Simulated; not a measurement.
# C2H6OSSi: comparison of dispersion corrections

The task is a comparison of dispersion corrections, for C2H6OSSi. SMILES: C[Si]1(O)CS1.

Program: the Python package of the program. The levels of theory stand in the script. These are calculated values, not measurements.

## Step 1: Starting point

Bond lengths: C1–Si2 1.787 Å, Si2–O3 1.621 Å, Si2–C4 1.835 Å, Si2–S5 2.191 Å, C4–S5 1.705 Å, C1–H6 1.143 Å, C1–H7 1.122 Å, C1–H8 1.031 Å, O3–H9 1.023 Å, C4–H10 1.010 Å, C4–H11 1.107 Å. Angles (14 of 20 angles, heavy atoms first): C1–Si2–O3 115.9°, C1–Si2–C4 125.5°, C1–Si2–S5 108.1°, O3–Si2–C4 117.4°, O3–Si2–S5 102.9°, C4–Si2–S5 49.1°, Si2–C4–S5 76.4°, Si2–S5–C4 54.5°, Si2–C1–H6 111.2°, Si2–C1–H7 110.9°, Si2–C1–H8 113.9°, Si2–O3–H9 117.3°, Si2–C4–H10 117.8°, Si2–C4–H11 111.5°.

The script holds or builds the structure itself.

## Step 2: The code

Input file disp.py:

```python
import dft as az

BASIS = "def2-SVP"

molecule = (
    az.Crystal.molecule()
    .atom("C", (-1.3322, -0.9199, 0.1816))
    .atom("Si", (0.3447, -0.3064, 0.1129))
    .atom("O", (1.2623, -0.6076, 1.4152))
    .atom("C", (0.992, 0.893, -1.1156))
    .atom("S", (0.2654, 1.883, 0.0674))
    .atom("H", (-1.9112, -0.6474, -0.7656))
    .atom("H", (-1.9177, -0.3972, 0.9829))
    .atom("H", (-1.3989, -1.939, 0.3261))
    .atom("H", (1.3735, 0.148, 2.0965))
    .atom("H", (1.9934, 0.9527, -1.2342))
    .atom("H", (0.3941, 0.8837, -2.0468))
)

job = (
    molecule.calculation()
    .basis(gaussian=BASIS)
    .accuracy("medium")
    .scf(lower_state_search="light")
)
for name in ["b3lyp", "pbe0"]:
    for correction in ("d3bj", "d4"):
        data = job.functional(name, dispersion=correction).run(threads=1, pin="off").report
        print(f"{name:8s} {correction:5s} total {data['free_energy_ev']:.5f} eV, of which dispersion {1000 * data['dispersion']['energy']['ev']:.2f} meV")
```

## Step 3: The input behind the calls

The engine receives this input (first run):

```yaml
crystal:
  periodic: [false, false, false]
  atoms:
    - { symbol: C, position_ang: [-1.3322, -0.9199, 0.1816] }
    - { symbol: Si, position_ang: [0.3447, -0.3064, 0.1129] }
    - { symbol: O, position_ang: [1.2623, -0.6076, 1.4152] }
    - { symbol: C, position_ang: [0.992, 0.893, -1.1156] }
    - { symbol: S, position_ang: [0.2654, 1.883, 0.0674] }
    - { symbol: H, position_ang: [-1.9112, -0.6474, -0.7656] }
    - { symbol: H, position_ang: [-1.9177, -0.3972, 0.9829] }
    - { symbol: H, position_ang: [-1.3989, -1.939, 0.3261] }
    - { symbol: H, position_ang: [1.3735, 0.148, 2.0965] }
    - { symbol: H, position_ang: [1.9934, 0.9527, -1.2342] }
    - { symbol: H, position_ang: [0.3941, 0.8837, -2.0468] }
accuracy: medium
basis:
  gaussian:
    orbitals: def2-SVP
hamiltonian:
  xc: b3lyp
  dispersion: d3bj
scf:
  lower_state_search: light
```

## Step 4: The run

Launch:

```sh
$ python disp.py
```

The program printed:

```text
b3lyp    d3bj  total -22924.44039 eV, of which dispersion -501.67 meV
b3lyp    d4    total -22924.38921 eV, of which dispersion -450.49 meV
pbe0     d3bj  total -22911.53708 eV, of which dispersion -245.13 meV
pbe0     d4    total -22911.52638 eV, of which dispersion -234.43 meV
```

Wall time 13 s (1 thread of Arm Neoverse V2, shared host); peak memory 0.27 GiB.

## Step 5: Inputs of later runs

The engine's inputs for the other runs:

Run 2, against run 1:

```diff
@@ -21 +21 @@
-  dispersion: d3bj
+  dispersion: d4
```

Run 3, against run 1:

```diff
@@ -20 +20 @@
-  xc: b3lyp
+  xc: pbe0
```

Run 4, against run 1:

```diff
@@ -20,2 +20,2 @@
-  xc: b3lyp
-  dispersion: d3bj
+  xc: pbe0
+  dispersion: d4
```

## Step 6: Run by run

One row for each of the 4 runs:

```tsv
run	functional	dispersion	energy (eV)	SCF cycles	CPU time (s)
1	b3lyp	d3bj	-22924.4404	16	3.1
2	b3lyp	d4	-22924.3892	16	3.1
3	pbe0	d3bj	-22911.5371	17	3.3
4	pbe0	d4	-22911.5264	17	3.4
```

Totals under unlike functionals or potentials can't be compared directly.

## Step 7: Results

| quantity | value |
| --- | --- |
| dispersion energy | -501.67 to -234.43 meV |
| runs compared | 4 |

What this shows: The dispersion term depends on the functional it is damped for, so it isn't a property of the molecule alone. All 4 runs converged (16 to 17 cycles). Caveats:
- The geometry is a force-field or estimated start, not a minimum of this method, and the basis set is short of its limit. D4 holds the three-body term, and d3bj doesn't.
- b3lyp holds the VWN-RPA fit, as in Gaussian; the form of ORCA and Turbomole is b3lyp5.
